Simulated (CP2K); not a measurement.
# GFN2-xTB run of C2H4Sn (SMILES [CH]1=[CH][SnH2]1)

What is the energy difference between two shapes of C2H4Sn at GFN2-xTB? 

The results are computed with CP2K 2026.2.

### 1 Starting point

C2H4Sn: 7 atoms, total charge 0, spin state singlet. SMILES: `[CH]1=[CH][SnH2]1`. The shape comes from a force field and isn't a relaxed structure.

Bond lengths: C1–C2 1.428 Å, C1–Sn3 1.982 Å, C2–Sn3 2.002 Å, C1–H4 1.030 Å, C2–H5 1.102 Å, Sn3–H6 1.750 Å, Sn3–H7 1.792 Å. Some angles: C1–C2–Sn3 68.2°, C2–C1–Sn3 69.8°, C1–Sn3–C2 42.0°, C1–C2–H5 146.7°, Sn3–C2–H5 145.0°, C2–C1–H4 145.5°, Sn3–C1–H4 144.2°, C1–Sn3–H6 107.8°, C1–Sn3–H7 103.3°, C2–Sn3–H6 120.2°.

### 2 Energy and forces at GFN2-xTB

The input, molecule.pdb:

```
HETATM    1 C    MOL A   1      -0.733  -0.658  -0.168  1.00  0.00           C
HETATM    2 C    MOL A   1       0.101  -0.137  -1.203  1.00  0.00           C
HETATM    3 Sn   MOL A   1       0.608   0.586   0.594  1.00  0.00          SN
HETATM    4 H    MOL A   1      -1.576  -1.210   0.045  1.00  0.00           H
HETATM    5 H    MOL A   1       0.351  -0.146  -2.276  1.00  0.00           H
HETATM    6 H    MOL A   1      -0.252   1.954   1.267  1.00  0.00           H
HETATM    7 H    MOL A   1       1.562  -0.458   1.695  1.00  0.00           H
END
```

The input, molecule.inp:

```
&GLOBAL
  PROJECT molecule
  RUN_TYPE ENERGY_FORCE
  PRINT_LEVEL MEDIUM
&END

&FORCE_EVAL
  METHOD QUICKSTEP
  &DFT
    CHARGE 0
    MULTIPLICITY 1
    ! Quickstep
    &QS
      METHOD XTB
      EPS_DEFAULT 1.0E-10
      &XTB
        GFN_TYPE TBLITE
        &TBLITE
          METHOD GFN2
        &END
        CHECK_ATOMIC_CHARGES F
      &END
    &END
    &POISSON
      PERIODIC NONE
      POISSON_SOLVER ANALYTIC
    &END
    &SCF
      SCF_GUESS ATOMIC
      EPS_SCF 1.0E-07
      MAX_SCF 150
      ADDED_MOS 8
      &DIAGONALIZATION
        ALGORITHM STANDARD
      &END
      &MIXING
        METHOD DIRECT_P_MIXING
        ALPHA 0.4
      &END
    &END
    &PRINT
      &MOMENTS
        PERIODIC F
        REFERENCE COM
        MAX_MOMENT 1
      &END
      &MO ON
        ENERGIES T
        OCCUPATION_NUMBERS T
        NDIGITS 6
        &EACH
          QS_SCF 0
        &END
        ADD_LAST NUMERIC
      &END
      &HIRSHFELD OFF
      &END
    &END
  &END
  &SUBSYS
    &CELL
      ABC [angstrom] 15.1 15.2 16
      PERIODIC NONE
    &END
    &TOPOLOGY
      COORD_FILE_NAME molecule.pdb
      COORD_FILE_FORMAT PDB
      CONN_FILE_FORMAT OFF
      &CENTER_COORDINATES
      &END
    &END
  &END
  ! extra output
  &PRINT
    &FORCES ON
    &END
  &END
&END
```

Launch:

```
$ OMP_NUM_THREADS=1 cp2k.psmp -i molecule.inp > molecule.out 2>&1
```

The program printed:

```text
CP2K| version string:                                       CP2K version 2026.2
[...]
 GLOBAL| Method name                                                        CP2K
[...]
 GLOBAL| Run type                                                   ENERGY_FORCE
[...]
                             - Atoms:                                          7
[...]
                             - Spherical basis functions:                     21
[...]
 Number of electrons:                                                         16
[...]
  *** SCF run converged in    18 steps ***
[...]
  Fermi energy:                                                -0.30298938408049
[...]
 TB_DIPOLE| Moment [Debye]          0.11673123       0.20938979      -0.05672975
 TB_DIPOLE| Derivative [a.u.]       0.00000000       0.00000000       0.00000000
[...]
 ENERGY| Total FORCE_EVAL ( QS ) energy [hartree]             -8.218398927019537
 FORCES| Atomic forces [hartree/bohr]
 FORCES|   Atom     x               y               z               |f|
 FORCES|      1  3.22508691E-02  1.93659065E-02 -6.99749220E-02   7.94458721E-02
 FORCES|      2 -5.30439785E-02 -4.28373450E-02  2.05324799E-02   7.12059303E-02
 FORCES|      3  6.00895573E-02  4.96713029E-02  5.79365145E-02   9.71320388E-02
 FORCES|      4 -2.54307872E-02 -2.38527318E-02 -1.76464794E-02   3.90778197E-02
 FORCES|      5 -1.11252132E-02 -4.48938137E-03  1.97027297E-02   2.30677799E-02
 FORCES|      6  7.03271442E-03 -1.14836295E-02 -2.07871652E-03   1.36254865E-02
 FORCES|      7 -9.77316199E-03  1.36258782E-02 -8.47160624E-03   1.87868934E-02
 FORCES| Sum     8.67361738E-17  2.94902991E-17  9.88792381E-17
 FORCES| Total atomic force                                       1.34795940E-16
[...]
```

Wall time 0.46 s (1 thread of Arm Neoverse N1, shared host); peak memory 0.14 GiB.

### 3 The distorted shape at the same level

The input, molecule.pdb:

```
HETATM    1 C    MOL A   1      -0.735  -0.682  -0.113  1.00  0.00           C
HETATM    2 C    MOL A   1       0.104  -0.146  -1.165  1.00  0.00           C
HETATM    3 Sn   MOL A   1       0.604   0.593   0.594  1.00  0.00          SN
HETATM    4 H    MOL A   1      -1.522  -1.205   0.014  1.00  0.00           H
HETATM    5 H    MOL A   1       0.371  -0.218  -2.220  1.00  0.00           H
HETATM    6 H    MOL A   1      -0.266   1.958   1.304  1.00  0.00           H
HETATM    7 H    MOL A   1       1.490  -0.436   1.733  1.00  0.00           H
END
```

The input, run.inp:

```
&GLOBAL
  PROJECT_NAME run
  RUN_TYPE ENERGY_FORCE
  PRINT_LEVEL MEDIUM
&END GLOBAL

&FORCE_EVAL
  METHOD QUICKSTEP
  &DFT
    &QS
      METHOD XTB
      EPS_DEFAULT 1.0E-10
      &XTB
        GFN_TYPE TBLITE
        &TBLITE
          METHOD GFN2
        &END TBLITE
        CHECK_ATOMIC_CHARGES F
      &END XTB
    &END QS
    &POISSON
      PERIODIC NONE
      POISSON_SOLVER ANALYTIC
    &END POISSON
    &SCF
      SCF_GUESS ATOMIC
      EPS_SCF 1.0E-07
      MAX_SCF 150
      ADDED_MOS 8
      &DIAGONALIZATION
        ALGORITHM STANDARD
      &END DIAGONALIZATION
      &MIXING
        METHOD DIRECT_P_MIXING
        ALPHA 0.4
      &END MIXING
    &END SCF
    &PRINT
      &MOMENTS
        PERIODIC F
        REFERENCE COM
        MAX_MOMENT 1
      &END MOMENTS
      &MO ON
        ENERGIES T
        OCCUPATION_NUMBERS T
        NDIGITS 6
        &EACH
          QS_SCF 0
        &END EACH
        ADD_LAST NUMERIC
      &END MO
      &HIRSHFELD OFF
      &END HIRSHFELD
    &END PRINT
  &END DFT
  &SUBSYS
    &CELL
      ABC 15 15.2 16
      PERIODIC NONE
    &END CELL
    &TOPOLOGY
      COORD_FILE_NAME molecule.pdb
      COORD_FILE_FORMAT PDB
      CONN_FILE_FORMAT OFF
      &CENTER_COORDINATES
      &END CENTER_COORDINATES
    &END TOPOLOGY
  &END SUBSYS
  &PRINT
    &FORCES ON
    &END FORCES
  &END PRINT
&END FORCE_EVAL
```

Launch:

```
$ OMP_NUM_THREADS=1 cp2k.psmp -i run.inp -o run.out
```

The program printed:

```text
CP2K| version string:                                       CP2K version 2026.2
[...]
 GLOBAL| Method name                                                        CP2K
[...]
 GLOBAL| Run type                                                   ENERGY_FORCE
[...]
                             - Atoms:                                          7
[...]
                             - Spherical basis functions:                     21
[...]
 Number of electrons:                                                         16
[...]
  *** SCF run converged in    18 steps ***
[...]
  Fermi energy:                                                -0.30201014218839
[...]
 TB_DIPOLE| Moment [Debye]          0.12928445       0.14104794      -0.11946377
 TB_DIPOLE| Derivative [a.u.]       0.00000000       0.00000000       0.00000000
[...]
 ENERGY| Total FORCE_EVAL ( QS ) energy [hartree]             -8.206998962940142
 FORCES| Atomic forces [hartree/bohr]
 FORCES|   Atom     x               y               z               |f|
 FORCES|      1  1.02567501E-01  6.74367524E-02 -8.97905847E-02   1.52086018E-01
 FORCES|      2 -6.06888057E-02 -5.39208216E-02  2.09783945E-02   8.38491453E-02
 FORCES|      3  6.00580745E-02  5.80213367E-02  7.19925053E-02   1.10255923E-01
 FORCES|      4 -9.31751202E-02 -6.97553049E-02 -5.05665237E-03   1.16503113E-01
 FORCES|      5 -9.86462675E-03 -2.11499798E-03  1.38765881E-02   1.71564500E-02
 FORCES|      6  7.97061699E-03 -1.24151447E-02 -4.12787018E-03   1.53201131E-02
 FORCES|      7 -6.86764006E-03  1.27481801E-02 -7.87238066E-03   1.64819584E-02
 FORCES| Sum    -4.59701721E-17  2.94902991E-17 -3.98986399E-17
 FORCES| Total atomic force                                       6.76375335E-17
[...]
```

Wall time 0.46 s (1 thread of Arm Neoverse N1, shared host); peak memory 0.14 GiB.

### 4 What came out

Level: GFN2-xTB.

| quantity | value |
| --- | --- |
| first shape: total energy | -8.21840 Eh |
| first shape: dipole moment (from atomic charges alone) | 0.25 D |
| first shape: HOMO energy | -9.89 eV |
| first shape: LUMO energy | -7.35 eV |
| first shape: HOMO–LUMO gap | 2.54 eV |
| first shape: largest force on an atom | 4.995 eV/Å |
| distorted shape: total energy | -8.20700 Eh |
| distorted shape: dipole moment (from atomic charges alone) | 0.23 D |
| distorted shape: HOMO energy | -10.06 eV |
| distorted shape: LUMO energy | -7.32 eV |
| distorted shape: HOMO–LUMO gap | 2.74 eV |
| distorted shape: largest force on an atom | 7.821 eV/Å |
| energy change with the atoms displaced | 0.310 eV |

With the atoms displaced the energy rises by 0.31 eV (29.9 kJ/mol). The first shape isn't relaxed at this level, so the change isn't measured from a minimum. The largest force (first shape) is 4.99 eV/Å: the shape isn't a stationary point for this species at this level. The dipole (first shape) comes from point charges on the atoms alone, without atomic dipoles, so it is partial. The dipole (distorted shape) comes from point charges on the atoms alone, without atomic dipoles, so it is partial.
